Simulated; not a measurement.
# Y7AlF24: the cost of one run

Computed with an electronic-structure code (DFT, PBE, plane-wave PAW, default files, scalar-relativistic, as far as a step names no other, unless a step's input says otherwise).

**1. The system as given**

Symmetry: Cm, No. 8, monoclinic system. The conventional cell has a = 8.711 Å, b = 13.712 Å, c = 7.732 Å, α = 90.00°, β = 124.29°, γ = 90.00°. Al (site symmetry m) has 9 F at 2.29 to 2.48 Å as nearest neighbours. Y (site symmetry m) is surrounded by 9 F at 2.29 to 2.48 Å. Y (site symmetry 1) is surrounded by 9 F at 2.29 to 2.48 Å. Around F (site symmetry 1) lie 3 Y at 2.29 to 2.30 Å. Only part of the 20 independent sites is listed.

Coordinates:

```
CELL_PARAMETERS angstrom
0.00000 6.85620 4.35540
6.38818 0.00000 4.35540
6.38818 6.85620 0.00000
ATOMIC_POSITIONS crystal
Al 0.52793 0.40876 0.22207
Y 0.02793 0.90876 0.72207
Y 0.90876 0.52793 0.34124
Y 0.40876 0.02793 0.84124
Y 0.59124 0.97207 0.15876
Y 0.09124 0.47207 0.65876
Y 0.97207 0.09124 0.27793
Y 0.47207 0.59124 0.77793
F 0.32644 0.05492 0.11062
F 0.82644 0.55492 0.61062
F 0.55492 0.32644 0.00802
F 0.05492 0.82644 0.50802
F 0.75802 0.36062 0.30492
F 0.25802 0.86062 0.80492
F 0.36062 0.25802 0.57644
F 0.86062 0.75802 0.07644
F 0.15707 0.42891 0.09293
F 0.65707 0.92891 0.59293
F 0.92891 0.15707 0.82109
F 0.42891 0.65707 0.32109
F 0.57109 0.34293 0.67891
F 0.07109 0.84293 0.17891
F 0.34293 0.07109 0.40707
F 0.84293 0.57109 0.90707
F 0.13938 0.24198 0.92356
F 0.63938 0.74198 0.42356
F 0.74198 0.13938 0.19508
F 0.24198 0.63938 0.69508
F 0.94508 0.17356 0.49198
F 0.44508 0.67356 0.99198
F 0.17356 0.44508 0.38938
F 0.67356 0.94508 0.88938
```

Atom 1 of the input is the impurity.

**2. Gradients at the starting positions**

File input.yaml:

```yaml
crystal:
  lattice:
    - [0.0, 6.85619609, 4.35539975]
    - [6.38818413, 0.0, 4.35539975]
    - [6.38818413, 6.85619609, 0.0]
  atoms:
    - { symbol: Al, position: [0.527934805, 0.408762435, 0.222065195] }
    - { symbol: "Y", position: [0.027934805, 0.908762435, 0.722065195] }
    - { symbol: "Y", position: [0.908762435, 0.527934805, 0.341237565] }
    - { symbol: "Y", position: [0.408762435, 0.027934805, 0.841237565] }
    - { symbol: "Y", position: [0.591237565, 0.972065195, 0.158762435] }
    - { symbol: "Y", position: [0.091237565, 0.472065195, 0.658762435] }
    - { symbol: "Y", position: [0.972065195, 0.091237565, 0.277934805] }
    - { symbol: "Y", position: [0.472065195, 0.591237565, 0.777934805] }
    - { symbol: F, position: [0.3264363, 0.05492037, 0.11062448] }
    - { symbol: F, position: [0.8264363, 0.55492037, 0.61062448] }
    - { symbol: F, position: [0.55492037, 0.3264363, 0.00801885] }
    - { symbol: F, position: [0.05492037, 0.8264363, 0.50801885] }
    - { symbol: F, position: [0.75801885, 0.36062448, 0.30492037] }
    - { symbol: F, position: [0.25801885, 0.86062448, 0.80492037] }
    - { symbol: F, position: [0.36062448, 0.25801885, 0.5764363] }
    - { symbol: F, position: [0.86062448, 0.75801885, 0.0764363] }
    - { symbol: F, position: [0.157072385, 0.428906195, 0.092927615] }
    - { symbol: F, position: [0.657072385, 0.928906195, 0.592927615] }
    - { symbol: F, position: [0.928906195, 0.157072385, 0.821093805] }
    - { symbol: F, position: [0.428906195, 0.657072385, 0.321093805] }
    - { symbol: F, position: [0.571093805, 0.342927615, 0.678906195] }
    - { symbol: F, position: [0.071093805, 0.842927615, 0.178906195] }
    - { symbol: F, position: [0.342927615, 0.071093805, 0.407072385] }
    - { symbol: F, position: [0.842927615, 0.571093805, 0.907072385] }
    - { symbol: F, position: [0.13937552, 0.24198115, 0.9235637] }
    - { symbol: F, position: [0.63937552, 0.74198115, 0.4235637] }
    - { symbol: F, position: [0.74198115, 0.13937552, 0.19507963] }
    - { symbol: F, position: [0.24198115, 0.63937552, 0.69507963] }
    - { symbol: F, position: [0.94507963, 0.1735637, 0.49198115] }
    - { symbol: F, position: [0.44507963, 0.6735637, 0.99198115] }
    - { symbol: F, position: [0.1735637, 0.44507963, 0.38937552] }
    - { symbol: F, position: [0.6735637, 0.94507963, 0.88937552] }
kpoints:
  mp_grid: { grid: [3, 3, 3] }
scf:
  occupations: { method: fermi_dirac, width: 0.01 }
hamiltonian:
  xc: pbe
  pseudopotentials: { kind: paw }
output:
  forces: true
  stress: true
  populations: true
  efg: { quadrupole_moments_barn: { Al: 0.1466 }, contact_densities: true }
  write_density: true
  write_potential: true
  elf: true
  volumetric_format: npy
```

The run is started by

```
> dft run input.yaml --threads 1 --pin off --max-ram 3072MiB --backend cpu --events-out ev --progress --plain --runs-dir out
```

What time and memory should one allow on 1 thread of Intel Xeon Platinum 8488C (Sapphire Rapids), shared host?

About 62 s, with a peak of 1 GiB.
